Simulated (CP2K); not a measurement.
**SnSiH5O (SMILES [SiH3][O][SnH2]) at PM3**

Aim: the vertical doublet–quartet gap of SnSiH5O at PM3, from 2 runs. 

The results are computed with CP2K 2026.2.

4 further runs of the same task are left out: 1 that didn't finish, 3 set aside as unsound or not needed.

## (1) The molecule

The species is SnSiH5O (8 atoms), meant as a doublet with charge 0. As SMILES, `[SiH3][O][SnH2]`. Geometry: relaxed at PBE0-D4/def2-TZVP. This is one conformer, not always the lowest.

Bond lengths: Si1–O2 1.631 Å, O2–Sn3 1.969 Å, Si1–H4 1.493 Å, Si1–H5 1.487 Å, Si1–H6 1.489 Å, Sn3–H7 1.723 Å, Sn3–H8 1.730 Å. Angles: Si1–O2–Sn3 136.4°, O2–Si1–H4 111.2°, O2–Si1–H5 109.2°, O2–Si1–H6 111.0°, O2–Sn3–H7 102.3°, O2–Sn3–H8 105.0°, H4–Si1–H5 108.7°, H4–Si1–H6 107.8°, H5–Si1–H6 108.8°, H7–Sn3–H8 112.5°.

## (2) A single-point energy at PM3

Input file molecule.pdb:

```
HETATM    1 Si   MOL A   1      -0.738   1.075  -0.481  1.00  0.00          SI
HETATM    2 O    MOL A   1       0.587   0.306   0.079  1.00  0.00           O
HETATM    3 Sn   MOL A   1       0.956  -1.332   1.108  1.00  0.00          SN
HETATM    4 H    MOL A   1      -1.878   0.128  -0.659  1.00  0.00           H
HETATM    5 H    MOL A   1      -0.425   1.696  -1.795  1.00  0.00           H
HETATM    6 H    MOL A   1      -1.174   2.142   0.462  1.00  0.00           H
HETATM    7 H    MOL A   1       2.665  -1.489   0.950  1.00  0.00           H
HETATM    8 H    MOL A   1       0.097  -2.584   0.279  1.00  0.00           H
END
```

Input file run.inp:

```
&FORCE_EVAL
 METHOD QUICKSTEP
 &DFT
  MULTIPLICITY 2
  UKS T
  ! Quickstep
  &QS
   METHOD PM3
   EPS_DEFAULT 1.0E-10
   &SE
    &COULOMB
     CUTOFF [angstrom] 50
     RC_RANGE [angstrom] 0
    &END COULOMB
    &EXCHANGE
     CUTOFF [angstrom] 50
     RC_RANGE [angstrom] 0
    &END EXCHANGE
   &END SE
  &END QS
  &POISSON
   PERIODIC NONE
   POISSON_SOLVER ANALYTIC
  &END POISSON
  &SCF
   SCF_GUESS ATOMIC
   EPS_SCF 1.0E-06
   MAX_SCF 40
   &OT
    MINIMIZER DIIS
    PRECONDITIONER FULL_ALL
   &END OT
   &OUTER_SCF
    EPS_SCF 1.0E-06
    MAX_SCF 8
   &END OUTER_SCF
  &END SCF
  ! extra output
  &PRINT
   &MOMENTS
    PERIODIC F
    REFERENCE COM
    MAX_MOMENT 1
   &END MOMENTS
   &MO_CUBES
    NLUMO 1
    NHOMO -1
    WRITE_CUBE F
   &END MO_CUBES
   &HIRSHFELD OFF
   &END HIRSHFELD
  &END PRINT
 &END DFT
 ! atoms, cell and kinds
 &SUBSYS
  &CELL
   ABC 20.5 20.7 18.9
   PERIODIC NONE
  &END CELL
  &TOPOLOGY
   COORD_FILE_NAME molecule.pdb
   COORD_FILE_FORMAT PDB
   CONN_FILE_FORMAT OFF
   &CENTER_COORDINATES
   &END CENTER_COORDINATES
  &END TOPOLOGY
 &END SUBSYS
&END FORCE_EVAL
&GLOBAL
 PROJECT_NAME run
 RUN_TYPE ENERGY
 PRINT_LEVEL MEDIUM
&END GLOBAL
```

Started as:

```bash
$ OMP_NUM_THREADS=1 cp2k.psmp run.inp > run.out
```

Standard output:

```text
CP2K| version string:                                       CP2K version 2026.2
[...]
 GLOBAL| Method name                                                        CP2K
[...]
 GLOBAL| Run type                                                         ENERGY
[...]
                             - Atoms:                                          8
[...]
                             - Spherical basis functions:                     17
[...]
 Number of electrons:                                                         10
[...]
     1 OT DIIS     0.15E+00    0.0     0.15373131       -16.5186927558 -1.65E+01
[...]
    13 OT DIIS     0.15E+00    0.0     0.00000044       -19.2612062780 -2.92E-10
  *** SCF run converged in    13 steps ***
  Core-core repulsion energy [eV]:                            747.31231149157384
  Core Hamiltonian energy [eV]:                              -808.29228244164563
  Two-electron integral energy [eV]:                         -926.28821324004377
  Electronic energy [eV]:                                   -1271.43638906166757
  Total energy [eV]:                                         -524.12407757009373
  Atomic reference energy [eV]:                               523.09543184426173
  Heat of formation [kcal/mol]:                               -23.72113584204902
[...]
 SE_DIPOLE| Moment [Debye]          0.69136667       0.44799454      -0.70193120
 SE_DIPOLE| Derivative [a.u.]       0.00000000       0.00000000       0.00000000
 *** WARNING in qs_scf_post_se.F:140 :: Printing of MO cube files not ***
 *** implemented for Semi-Empirical method.                           ***
 ENERGY| Total FORCE_EVAL ( QS ) energy [hartree]            -19.261206277967798
[...]
```

It took 0.8 s on 1 thread of Arm Neoverse V2, shared host.

## (3) The quartet, same level

molecule.pdb is that of step 2.

Input file molecule.inp:

```
&GLOBAL
  PROJECT_NAME molecule
  RUN_TYPE ENERGY
  PRINT_LEVEL MEDIUM
&END GLOBAL
&FORCE_EVAL
  METHOD QUICKSTEP
  &DFT
    MULTIPLICITY 4
    UKS T
    # Quickstep
    &QS
      METHOD PM3
      EPS_DEFAULT 1.0E-10
      &SE
        &COULOMB
          CUTOFF [angstrom] 50
          RC_RANGE [angstrom] 0
        &END COULOMB
        &EXCHANGE
          CUTOFF [angstrom] 50
          RC_RANGE [angstrom] 0
        &END EXCHANGE
      &END SE
    &END QS
    &POISSON
      PERIODIC NONE
      POISSON_SOLVER ANALYTIC
    &END POISSON
    &SCF
      SCF_GUESS ATOMIC
      EPS_SCF 1.0E-06
      MAX_SCF 80
      ADDED_MOS 4
      &DIAGONALIZATION
        ALGORITHM STANDARD
      &END DIAGONALIZATION
      &MIXING
        METHOD DIRECT_P_MIXING
        ALPHA 0.4
      &END MIXING
    &END SCF
    # extra output
    &PRINT
      &MOMENTS
        PERIODIC F
        REFERENCE COM
        MAX_MOMENT 1
      &END MOMENTS
      &MO ON
        ENERGIES T
        OCCUPATION_NUMBERS T
        NDIGITS 6
        &EACH
          QS_SCF 0
        &END EACH
        ADD_LAST NUMERIC
      &END MO
      &HIRSHFELD OFF
      &END HIRSHFELD
    &END PRINT
  &END DFT
  # structure
  &SUBSYS
    &CELL
      ABC 20.5 20.7 18.9
      PERIODIC NONE
    &END CELL
    &TOPOLOGY
      COORD_FILE_NAME molecule.pdb
      COORD_FILE_FORMAT PDB
      CONN_FILE_FORMAT OFF
      &CENTER_COORDINATES
      &END CENTER_COORDINATES
    &END TOPOLOGY
  &END SUBSYS
&END FORCE_EVAL
```

Started as:

```bash
$ OMP_NUM_THREADS=1 cp2k.psmp molecule.inp > molecule.out
```

Standard output:

```text
CP2K| version string:                                       CP2K version 2026.2
[...]
 GLOBAL| Method name                                                        CP2K
[...]
 GLOBAL| Run type                                                         ENERGY
[...]
                             - Atoms:                                          8
[...]
                             - Spherical basis functions:                     17
[...]
 Number of electrons:                                                         11
[...]
     1 P_Mix/Diag. 0.40E+00    0.0     0.45527391       -15.8388808448 -1.58E+01
[...]
    39 DIIS/Diag.  0.16E-06    0.0     0.00000028       -19.1491980963 -1.36E-12
  *** SCF run converged in    39 steps ***
  Core-core repulsion energy [eV]:                            747.31231149157384
  Core Hamiltonian energy [eV]:                              -788.98229738911004
  Two-electron integral energy [eV]:                         -958.81238809250976
  Electronic energy [eV]:                                   -1268.38849143536504
  Total energy [eV]:                                         -521.07617994379120
  Atomic reference energy [eV]:                               523.09543184426173
  Heat of formation [kcal/mol]:                                46.56505872479432
[...]
 SE_DIPOLE| Moment [Debye]          2.20436119      -2.35922325       1.55453397
 SE_DIPOLE| Derivative [a.u.]       0.00000000       0.00000000       0.00000000
 ENERGY| Total FORCE_EVAL ( QS ) energy [hartree]            -19.149198096304954
[...]
```

Run time: 0.26 s. Hardware: 1 thread of Arm Neoverse V2, shared host.

## (4) Summary of results

At PM3:

```
                                        quantity           value
                           doublet: total energy    -19.26121 Eh
                          doublet: dipole moment          1.08 D
                      doublet: heat of formation  -23.7 kcal/mol
                           quartet: total energy    -19.14920 Eh
                          quartet: dipole moment          3.58 D
     quartet: HOMO energy (highest over α and β)        -6.95 eV
      quartet: LUMO energy (lowest over α and β)        -2.62 eV
                      quartet: heat of formation   46.6 kcal/mol
vertical energy of the quartet above the doublet        3.048 eV
```

In words: At this shape the quartet lies 3.05 eV (294 kJ/mol) above the doublet.
